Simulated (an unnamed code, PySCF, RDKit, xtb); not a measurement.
**C5H6OS2: ranking a sample of isomers**

A sample of isomers of C5H6OS2 is drawn. Aim: find which of them has the lowest free energy at 298.15 K, then its properties. The sample is small against all isomers, and the most stable one of this formula need not be in it.

Plan: many cheap relaxations first (GFN2-xTB), then density-functional screening, relaxation at r2SCAN-D4/def2-SVP, vibrations (at GFN2-xTB) and a final energy. The numbers are computed, not measured.

## Step 1: Possible bonding patterns

Isomers were taken from a list of plausible structures; this is a sample, not all of them. That gives 4 candidates.

```tsv
label	SMILES	spin
c194	C/C(S)=C\SC#CO	singlet
c546	C/C(S)=C/SC#CO	singlet
c889	CC(=S)CSC=C=O	singlet
c924	CC(=S)CSC#CO	singlet
```

Candidates are built by distance geometry, with a force field where one applies, in up to four conformers (letters a to d).

## Step 2: Cheap relaxation of all starts

All 10 starts are relaxed the same way. One of them, c546b (taken from a list of tautomers, embedded by distance geometry and MMFF94), in full:

Contents of start.xyz:

```xyz
14
c546b
C      1.220418    -0.236775    -2.388507
C      0.010618    -0.007218    -1.528272
C      0.066393     0.999246    -0.592123
C     -0.470400     2.641346     1.285063
C      0.047385     3.592443     1.864565
O      0.591717     4.612948     2.482179
S     -1.302233    -1.114336    -1.708109
S     -1.254647     1.344381     0.567595
H      0.921534    -0.117173    -3.475781
H      1.642803    -1.263812    -2.243778
H      2.022488     0.460238    -2.207313
H     -0.842153    -1.889432    -2.681169
H      0.915027     1.606235    -0.533224
H      0.032404     4.971300     3.159383
```

Command:

```
$ xtb start.xyz --gfn 2 --opt
```

The program printed (excerpt; [...] marks lines left out):

```text
* xtb version 6.7.1
[...]
          :  # basis functions                  50          :
[...]
          :  # electrons                        44          :
[...]
          :  Hamiltonian                  GFN2-xTB          :
[...]
          :  net charge                          0          :
          :  unpaired electrons                  0          :
[...]
   *** convergence criteria satisfied after 12 iterations ***
[...]
   *** GEOMETRY OPTIMIZATION CONVERGED AFTER 30 ITERATIONS ***
[...]
   *** convergence criteria satisfied after 3 iterations ***
[...]
         ::                     SUMMARY                     ::
         :::::::::::::::::::::::::::::::::::::::::::::::::::::
         :: total energy             -24.214952071885 Eh    ::
         :: gradient norm              0.000560792965 Eh/a0 ::
         :: HOMO-LUMO gap              3.438132523030 eV    ::
         ::.................................................::
         :: SCC energy               -24.539004057987 Eh    ::
         :: -> isotropic ES            0.019946858348 Eh    ::
         :: -> anisotropic ES          0.007157818028 Eh    ::
         :: -> anisotropic XC          0.008483821580 Eh    ::
         :: -> dispersion             -0.011201387871 Eh    ::
         :: repulsion energy           0.324051986101 Eh    ::
         :: add. restraining           0.000000000000 Eh    ::
         :: total charge               0.000000000000 e     ::
         :::::::::::::::::::::::::::::::::::::::::::::::::::::
[...]
        22        2.0000           -0.3475281              -9.4567 (HOMO)
        23                         -0.2211791              -6.0186 (LUMO)
[...]
     #   Z          covCN         q      C6AA      α(0)
     1   6 C        3.783    -0.106    22.535     6.762
     2   6 C        2.975     0.037    27.168     8.550
     3   6 C        2.946    -0.026    28.647     8.778
     4   6 C        1.957    -0.061    32.720     9.237
     5   6 C        1.845     0.088    28.958     8.693
     6   8 O        1.660    -0.320    19.355     5.939
     7  16 S        2.017    -0.236   151.145    20.692
     8  16 S        2.035    -0.056   143.371    20.153
     9   1 H        0.924     0.053     2.286     2.365
    10   1 H        0.924     0.054     2.268     2.355
    11   1 H        0.925     0.048     2.340     2.392
    12   1 H        0.923     0.167     1.282     1.771
    13   1 H        0.926     0.048     2.343     2.393
    14   1 H        0.805     0.308     0.696     1.311
[...]
molecular dipole:
                 x           y           z       tot (Debye)
 q only:        0.507       0.532      -0.680
   full:        0.803       0.811      -0.893       3.683
molecular quadrupole (traceless):
[...]
          | TOTAL ENERGY              -24.214952071885 Eh   |
          | GRADIENT NORM               0.000560792965 Eh/α |
          | HOMO-LUMO GAP               3.438132523030 eV   |
           -------------------------------------------------
[...]
```

## Step 3: The minima found

10 of the 10 relaxations converged; the search merged 1 into others by its test of bonds and energy. 9 distinct structures remain:

```tsv
label	start	SMILES after	spin	energy (kcal/mol)
c889a	drawn	CC(=S)CSC=C=O	singlet	0.0
c889b	drawn	CC(=S)CSC=C=O	singlet	0.6
c889c	drawn	CC(=S)CSC=C=O	singlet	3.4
c924a	drawn	CC(=S)CSC#CO	singlet	20.1
c924b	drawn	CC(=S)CSC#CO	singlet	21.3
c194b	drawn	C/C(S)=C\SC#CO	singlet	23.4
c194a	drawn	C/C(S)=C\SC#CO	singlet	23.5
c546b	drawn	C/C(S)=C/SC#CO	singlet	25.1
c546a	drawn	C/C(S)=C/SC#CO	singlet	25.7
```

## Step 4: Screening with a density functional

A choice of the minima (the low ones first, few conformers of a pattern, up to a cap) and the lowest that fell apart get a single point at r2SCAN-D4/def2-SVP on the tight-binding geometry, and one at HF/STO-3G for comparison. Some singlets are also tried as triplets at the same geometry (label ending in t). The first, c889a:

Contents of input.yaml:

```yaml
crystal:
  periodic: [false, false, false]
  atoms:
    - {symbol: C, position_ang: [-1.179165, 1.680968, -1.237505]}
    - {symbol: C, position_ang: [-0.715015, 0.321781, -0.853205]}
    - {symbol: C, position_ang: [-0.630138, 0.020067, 0.590588]}
    - {symbol: C, position_ang: [2.152729, -0.249232, 0.431112]}
    - {symbol: C, position_ang: [2.666592, 0.297609, -0.628931]}
    - {symbol: O, position_ang: [3.082003, 0.866404, -1.546402]}
    - {symbol: S, position_ang: [-0.226302, -0.781028, -1.948184]}
    - {symbol: S, position_ang: [0.947291, 0.758201, 1.245942]}
    - {symbol: H, position_ang: [-1.033186, 1.853089, -2.300332]}
    - {symbol: H, position_ang: [-0.641808, 2.437728, -0.665190]}
    - {symbol: H, position_ang: [-2.240306, 1.786094, -1.004461]}
    - {symbol: H, position_ang: [-0.595499, -1.048355, 0.794292]}
    - {symbol: H, position_ang: [-1.407173, 0.509078, 1.176246]}
    - {symbol: H, position_ang: [2.401158, -1.207738, 0.840663]}
basis:
  gaussian:
    orbitals: def2-SVP
hamiltonian:
  xc: r2scan
  dispersion: d4
scf:
  lower_state_search: "off"
output: {orbitals: {seedname: orbitals}}
```

Command:

```
$ dft run input.yaml --threads 2 --pin off --max-ram 5220MiB --events-out events.jsonl --progress --plain --runs-dir runs
```

The program printed (excerpt; [...] marks lines left out):

```text
Warning: RAYON_NUM_THREADS=2 ignored (pool sized by the plan → 2); use --threads N
Functional definition: r2SCAN
  name "r2SCAN"
[...]
1691 factors; their error is unknown
[...]
mean field -28981.31994965 eV, -1065.0438639053 hartree, gradient 3.4e-6 eV, S^2 0.000000; 0 other end points of the search recorded, 0 dependent functions left out
reference -28981.31995909 eV, -1065.0438642523 hartree; 38, 38 occupied and 112, 112 virtual orbitals, 1691 factors
Total energy: -28981.44302504 eV, -1065.0483868427 hartree
Checks for a lower state left out: stability, starts, cluster_reference, orbital_swaps, neighbouring_geometries, increment
```

It took 3.3 s on 2 threads of Intel Xeon at 2.70GHz, shared host; peak memory 0.22 GiB.

Relative energies in kcal/mol, each column from its lowest structure that stays in one piece:

```tsv
label	SMILES	spin	GFN2-xTB	HF/STO-3G	r2SCAN-D4/def2-SVP
c889a	CC(=S)CSC=C=O	singlet	0.0	0.2	0.0
c889b	CC(=S)CSC=C=O	singlet	0.6	0.0	0.6
c924a	CC(=S)CSC#CO	singlet	20.1	18.1	35.7
c924b	CC(=S)CSC#CO	singlet	21.3	18.5	37.4
c546b	C/C(S)=C/SC#CO	singlet	25.1	12.4	40.6
c194b	C/C(S)=C\SC#CO	singlet	23.4	12.0	41.2
c194a	C/C(S)=C\SC#CO	singlet	23.5	12.7	41.7
c546a	C/C(S)=C/SC#CO	singlet	25.7	13.5	42.8
c889at	CC(=S)CSC=C=O	triplet	–	–	44.4
c924at	CC(=S)CSC#CO	triplet	–	–	79.7
```


## Step 5: Refinement at r2SCAN-D4/def2-SVP

3 candidates are relaxed at r2SCAN-D4/def2-SVP (chosen among the lowest in one piece, one conformer a pattern). The first, c889a:

Changes to input.yaml since step 4:

```diff
@@ -18,9 +18,5 @@
 basis:
-  gaussian:
-    orbitals: def2-SVP
-hamiltonian:
-  xc: r2scan
-  dispersion: d4
-scf:
-  lower_state_search: "off"
-output: {orbitals: {seedname: orbitals}}
+  gaussian: {orbitals: def2-SVP}
+hamiltonian: {xc: {name: r2SCAN}, dispersion: d4}
+scf: {lower_state_search: off}
+relax: {f_tol: 0.006}
```

Command:

```
$ dft run input.yaml --threads 2 --pin off --max-ram 5220MiB --events-out events.jsonl --progress --plain --runs-dir runs
```

The program printed (excerpt; [...] marks lines left out):

```text
Warning: RAYON_NUM_THREADS=2 ignored (pool sized by the plan → 2); use --threads N
[...]
[... 2 set-up lines as earlier in the session ...]
[...]
1691 factors; their error is unknown
[...]
mean field -28981.31994881 eV, -1065.0438638746 hartree, gradient 3.3e-6 eV, S^2 0.000000; 0 other end points of the search recorded, 0 dependent functions left out
[...]
reference -28981.31995826 eV, -1065.0438642217 hartree; 38, 38 occupied and 112, 112 virtual orbitals, 1691 factors
relax step   1: F+E_penalty+E_count = -28981.44301477 eV  Δ(F+E_penalty+E_count) = +0.000e0 eV  max|allowed force component| = 1.721e0 eV/Å  Δτ_max = 0.0000 Å  (21 SCF iters, accepted)
[...]
relax step   4: F+E_penalty+E_count = -28981.50035978 eV  Δ(F+E_penalty+E_count) = +1.765e-2 eV  max|allowed force component| = 1.034e0 eV/Å  Δτ_max = 0.2000 Å  (20 SCF iters, rejected (line search))
[...]
Atom 5 at     3.268883     0.834990    -1.511370 Å, force    -0.001303    -0.000962    -0.000114 eV/Å
Atom 6 at    -0.269814    -0.809463    -1.971759 Å, force    -0.000623     0.000002     0.000099 eV/Å
Atom 7 at     0.949981     0.738820     1.240922 Å, force    -0.002966     0.001904     0.000766 eV/Å
Atom 8 at    -1.112554     1.869722    -2.320855 Å, force     0.000259     0.000121     0.000059 eV/Å
Atom 9 at    -0.669588     2.445507    -0.672810 Å, force    -0.000754    -0.000288     0.000053 eV/Å
Atom 10 at    -2.289317     1.793219    -0.971187 Å, force    -0.001234    -0.000261    -0.000283 eV/Å
Atom 11 at    -0.666757    -1.052298     0.804583 Å, force    -0.000607    -0.000577    -0.000268 eV/Å
Atom 12 at    -1.410760     0.554760     1.182608 Å, force     0.000851     0.000478     0.000294 eV/Å
Atom 13 at     2.470043    -1.229979     0.798884 Å, force    -0.000915     0.001395    -0.000696 eV/Å
Dipole moment:    -0.230605     0.082915     0.369015 e Å
Checks for a lower state left out: stability, starts, cluster_reference, orbital_swaps, neighbouring_geometries, increment
```

Run time: 48 s. Hardware: 2 threads of Intel Xeon at 2.70GHz, shared host; peak memory 0.23 GiB.

Energy change by step (eV): 0.0000, -0.0696, -0.0750, -0.0573, -0.0976, -0.1003, -0.1014, -0.1015, -0.1015, -0.1016, -0.1016, -0.1016.

After the run. Bond lengths: C1–C2 1.499 Å, C2–C3 1.491 Å, C4–C5 1.332 Å, C5–O6 1.161 Å, C2–S7 1.640 Å, C3–S8 1.871 Å, C4–S8 1.749 Å, C1–H9 1.097 Å, C1–H10 1.104 Å, C1–H11 1.105 Å, C3–H12 1.098 Å, C3–H13 1.104 Å, C4–H14 1.095 Å. Some angles: C1–C2–C3 116.1°, C1–C2–S7 123.5°, C3–C2–S7 120.3°, C2–C3–S8 109.1°, C4–C5–O6 176.9°, C5–C4–S8 116.0°, C3–S8–C4 103.5°, C2–C1–H9 111.5°, C2–C1–H10 110.2°, C2–C1–H11 109.5°.

## Step 6: Ranking at r2SCAN-D4/def2-SVP

```tsv
label	spin	r2SCAN-D4/def2-SVP (kcal/mol)	r2SCAN-D4/def2-SVP, relaxed (kcal/mol)	time
c889a	singlet	0.0	0.0	48 s
c924a	singlet	35.7	36.6	64 s
c546b	singlet	40.6	40.8	98 s
```

c889a: Bond lengths: C1–C2 1.499 Å, C2–C3 1.491 Å, C4–C5 1.332 Å, C5–O6 1.161 Å, C2–S7 1.640 Å, C3–S8 1.871 Å, C4–S8 1.749 Å, C1–H9 1.097 Å, C1–H10 1.104 Å, C1–H11 1.105 Å, C3–H12 1.098 Å, C3–H13 1.104 Å, C4–H14 1.095 Å. Some angles: C1–C2–C3 116.1°, C1–C2–S7 123.5°, C3–C2–S7 120.3°, C2–C3–S8 109.1°, C4–C5–O6 176.9°, C5–C4–S8 116.0°, C3–S8–C4 103.5°, C2–C1–H9 111.5°, C2–C1–H10 110.2°, C2–C1–H11 109.5°.

c924a: Bond lengths: C1–C2 1.499 Å, C2–C3 1.494 Å, C4–C5 1.223 Å, C5–O6 1.298 Å, C2–S7 1.638 Å, C3–S8 1.871 Å, C4–S8 1.669 Å, C1–H9 1.105 Å, C1–H10 1.097 Å, C1–H11 1.104 Å, C3–H12 1.103 Å, C3–H13 1.098 Å, O6–H14 0.971 Å. Some angles: C1–C2–C3 115.9°, C1–C2–S7 123.5°, C3–C2–S7 120.5°, C2–C3–S8 109.1°, C4–C5–O6 174.0°, C5–C4–S8 177.7°, C3–S8–C4 102.4°, C2–C1–H9 109.5°, C2–C1–H10 111.5°, C2–C1–H11 110.2°.

c546b: Bond lengths: C1–C2 1.499 Å, C2–C3 1.350 Å, C4–C5 1.222 Å, C5–O6 1.302 Å, C2–S7 1.777 Å, C3–S8 1.769 Å, C4–S8 1.680 Å, C1–H9 1.105 Å, C1–H10 1.103 Å, C1–H11 1.100 Å, S7–H12 1.353 Å, C3–H13 1.094 Å, O6–H14 0.971 Å. Some angles: C1–C2–C3 122.5°, C1–C2–S7 117.5°, C3–C2–S7 119.8°, C2–C3–S8 123.4°, C4–C5–O6 174.7°, C5–C4–S8 173.3°, C3–S8–C4 102.3°, C2–C1–H9 110.9°, C2–C1–H10 111.2°, C2–C1–H11 110.9°.

## Step 7: Vibrations and thermal terms

The lowest few go on as finalists. In this search the thermal terms come from GFN2-xTB at its own nearest minimum. The first, c889a:

Contents of start.xyz:

```xyz
14
c889a
C     -1.224560     1.682794    -1.246042
C     -0.750517     0.310254    -0.874580
C     -0.649802     0.023611     0.585106
C      2.180370    -0.229136     0.461845
C      2.755571     0.311865    -0.610711
O      3.268883     0.834990    -1.511370
S     -0.269814    -0.809463    -1.971759
S      0.949981     0.738820     1.240922
H     -1.112554     1.869722    -2.320855
H     -0.669588     2.445507    -0.672810
H     -2.289317     1.793219    -0.971187
H     -0.666757    -1.052298     0.804583
H     -1.410760     0.554760     1.182608
H      2.470043    -1.229979     0.798884
```

Command:

```
$ xtb start.xyz --gfn 2 --ohess tight
```

The program printed (excerpt; [...] marks lines left out):

```text
* xtb version 6.7.1
[...]
          :  # basis functions                  50          :
[...]
          :  # electrons                        44          :
[...]
          :  Hamiltonian                  GFN2-xTB          :
[...]
          :  net charge                          0          :
          :  unpaired electrons                  0          :
[...]
   *** convergence criteria satisfied after 13 iterations ***
[...]
   *** GEOMETRY OPTIMIZATION CONVERGED AFTER 15 ITERATIONS ***
[...]
   *** convergence criteria satisfied after 3 iterations ***
[...]
         ::                     SUMMARY                     ::
         :::::::::::::::::::::::::::::::::::::::::::::::::::::
         :: total energy             -24.254889800424 Eh    ::
         :: gradient norm              0.000305825021 Eh/a0 ::
         :: HOMO-LUMO gap              1.502490339040 eV    ::
         ::.................................................::
         :: SCC energy               -24.553648324985 Eh    ::
         :: -> isotropic ES            0.021145231627 Eh    ::
         :: -> anisotropic ES          0.000977931836 Eh    ::
         :: -> anisotropic XC          0.015245474626 Eh    ::
         :: -> dispersion             -0.013367509435 Eh    ::
         :: repulsion energy           0.298758524562 Eh    ::
         :: add. restraining           0.000000000000 Eh    ::
         :: total charge              -0.000000000000 e     ::
         :::::::::::::::::::::::::::::::::::::::::::::::::::::
[...]
        22        2.0000           -0.3645452              -9.9198 (HOMO)
        23                         -0.3093297              -8.4173 (LUMO)
[...]
molecular dipole:
                 x           y           z       tot (Debye)
 q only:       -0.508       0.306       0.831
   full:       -0.606       0.164       0.821       2.627
molecular quadrupole (traceless):
[...]
          | TOTAL ENERGY              -24.254889800424 Eh   |
          | TOTAL ENTHALPY            -24.148881319158 Eh   |
          | TOTAL FREE ENERGY         -24.196488847540 Eh   |
          | GRADIENT NORM               0.000304989526 Eh/α |
[...]
```

## Step 8: Thermal terms of the finalists

As xtb prints them, at 298.15 K, with its own treatment of low modes:

```tsv
label	SMILES	spin	lowest mode (cm⁻¹)	zero-point (kcal/mol)	G − E (kcal/mol)
c889a	CC(=S)CSC=C=O	singlet	37	59.6	36.6
c924a	CC(=S)CSC#CO	singlet	34	59.1	35.9
c546b	C/C(S)=C/SC#CO	singlet	23	56.9	33.5
```

## Step 9: The final energy

Single points at CCSD(T)/def2-SVP + MP2/def2-TZVPP - MP2/def2-SVP on the refined geometries decide the order.

c889a, CCSD(T)/def2-SVP:

Contents of input.yaml:

```yaml
basis:
  gaussian: {orbitals: def2-SVP}
crystal:
  periodic: [false, false, false]
  atoms:
    - symbol: C
      position_ang: [-1.224560, 1.682794, -1.246042]
    - symbol: C
      position_ang: [-0.750517, 0.310254, -0.874580]
    - symbol: C
      position_ang: [-0.649802, 0.023611, 0.585106]
    - symbol: C
      position_ang: [2.180370, -0.229136, 0.461845]
    - symbol: C
      position_ang: [2.755571, 0.311865, -0.610711]
    - symbol: O
      position_ang: [3.268883, 0.834990, -1.511370]
    - symbol: S
      position_ang: [-0.269814, -0.809463, -1.971759]
    - symbol: S
      position_ang: [0.949981, 0.738820, 1.240922]
    - symbol: H
      position_ang: [-1.112554, 1.869722, -2.320855]
    - symbol: H
      position_ang: [-0.669588, 2.445507, -0.672810]
    - symbol: H
      position_ang: [-2.289317, 1.793219, -0.971187]
    - symbol: H
      position_ang: [-0.666757, -1.052298, 0.804583]
    - symbol: H
      position_ang: [-1.410760, 0.554760, 1.182608]
    - symbol: H
      position_ang: [2.470043, -1.229979, 0.798884]
correlation: {method: ccsd_t, frozen_orbitals: {S: 5, H: 0, O: 1, C: 1}}
```

Command:

```
$ dft run input.yaml --threads 2 --pin off --max-ram 5220MiB --events-out events.jsonl --progress --plain --runs-dir runs
```

The program printed (excerpt; [...] marks lines left out):

```text
Warning: RAYON_NUM_THREADS=2 ignored (pool sized by the plan → 2); use --threads N
Functional definition: HF
  name "HF"
[...]
1490 factors; integrals over basis functions are off by at most 1.5e-3 eV
[...]
mean field -28904.99832104 eV, -1062.2390957868 hartree, gradient 1.5e-6 eV, S^2 0.000000; 0 other end points of the search recorded, 0 dependent functions left out; unrestricted orbitals would lower it
16 core orbitals not correlated: weight in the atoms' cores, before any rotation towards them, 1.000 or more for the frozen orbitals, at most 0.000 for the correlated occupied ones
reference -28904.99832104 eV, -1062.2390957868 hartree; 22, 22 occupied and 112, 112 virtual orbitals, 1490 factors
second order -30.20868813 eV of doubles, -0.00000000 eV of singles
cycle   1  -30.58042126 eV  change   -3.7e-1 eV  update   1.6e-1
[...]
cycle  13  -31.77200603 eV  change    5.2e-7 eV  update   1.3e-5
perturbative correction -1.29311357 eV, -0.0475210471 hartree
Total energy: -28938.06344064 eV, -1063.4542165197 hartree
```

Wall time 64 s (2 threads of Intel Xeon at 2.70GHz, shared host); peak memory 1.3 GiB.

## Step 10: c889a at MP2/def2-TZVPP

Contents of input.yaml:

```yaml
crystal:
  periodic: [false, false, false]
  atoms:
    - {symbol: C, position_ang: [-1.224560, 1.682794, -1.246042]}
    - {symbol: C, position_ang: [-0.750517, 0.310254, -0.874580]}
    - {symbol: C, position_ang: [-0.649802, 0.023611, 0.585106]}
    - {symbol: C, position_ang: [2.180370, -0.229136, 0.461845]}
    - {symbol: C, position_ang: [2.755571, 0.311865, -0.610711]}
    - {symbol: O, position_ang: [3.268883, 0.834990, -1.511370]}
    - {symbol: S, position_ang: [-0.269814, -0.809463, -1.971759]}
    - {symbol: S, position_ang: [0.949981, 0.738820, 1.240922]}
    - {symbol: H, position_ang: [-1.112554, 1.869722, -2.320855]}
    - {symbol: H, position_ang: [-0.669588, 2.445507, -0.672810]}
    - {symbol: H, position_ang: [-2.289317, 1.793219, -0.971187]}
    - {symbol: H, position_ang: [-0.666757, -1.052298, 0.804583]}
    - {symbol: H, position_ang: [-1.410760, 0.554760, 1.182608]}
    - {symbol: H, position_ang: [2.470043, -1.229979, 0.798884]}
basis:
  gaussian:
    orbitals: def2-TZVPP
correlation:
  method: mp2
  frozen_orbitals: {S: 5, H: 0, O: 1, C: 1}
```

Command:

```
$ dft run input.yaml --threads 2 --pin off --max-ram 5220MiB --events-out events.jsonl --progress --plain --runs-dir runs
```

The program printed:

```text
Warning: RAYON_NUM_THREADS=2 ignored (pool sized by the plan → 2); use --threads N
[... 2 set-up lines as earlier in the session ...]
  exchange = exact_x
  correlation = 0
2122 factors; integrals over basis functions are off by at most 1.1e-3 eV
mean field evaluation 1: about -28915.7775 eV, gradient 4.0e1 eV
mean field evaluation 2: about -28916.3070 eV, gradient 4.1e1 eV
mean field evaluation 4: about -28920.7476 eV, gradient 7.5e0 eV
mean field evaluation 8: about -28920.9215 eV, gradient 6.4e-1 eV
mean field evaluation 16: about -28920.9250 eV, gradient 6.8e-6 eV
mean field -28920.92497312 eV, -1062.8243894553 hartree, gradient 6.8e-6 eV, S^2 0.000000; 0 other end points of the search recorded, 0 dependent functions left out; unrestricted orbitals would lower it
16 core orbitals not correlated: weight in the atoms' cores, before any rotation towards them, 1.000 or more for the frozen orbitals, at most 0.000 for the correlated occupied ones
reference -28920.92497312 eV, -1062.8243894553 hartree; 22, 22 occupied and 316, 316 virtual orbitals, 2122 factors
second order -37.63250841 eV of doubles, -0.00000000 eV of singles
Total energy: -28958.55748153 eV, -1064.2073586311 hartree
```

Wall time 27 s (2 threads of Intel Xeon at 2.70GHz, shared host); peak memory 1.3 GiB.

(Continued in part 2 of 2.)
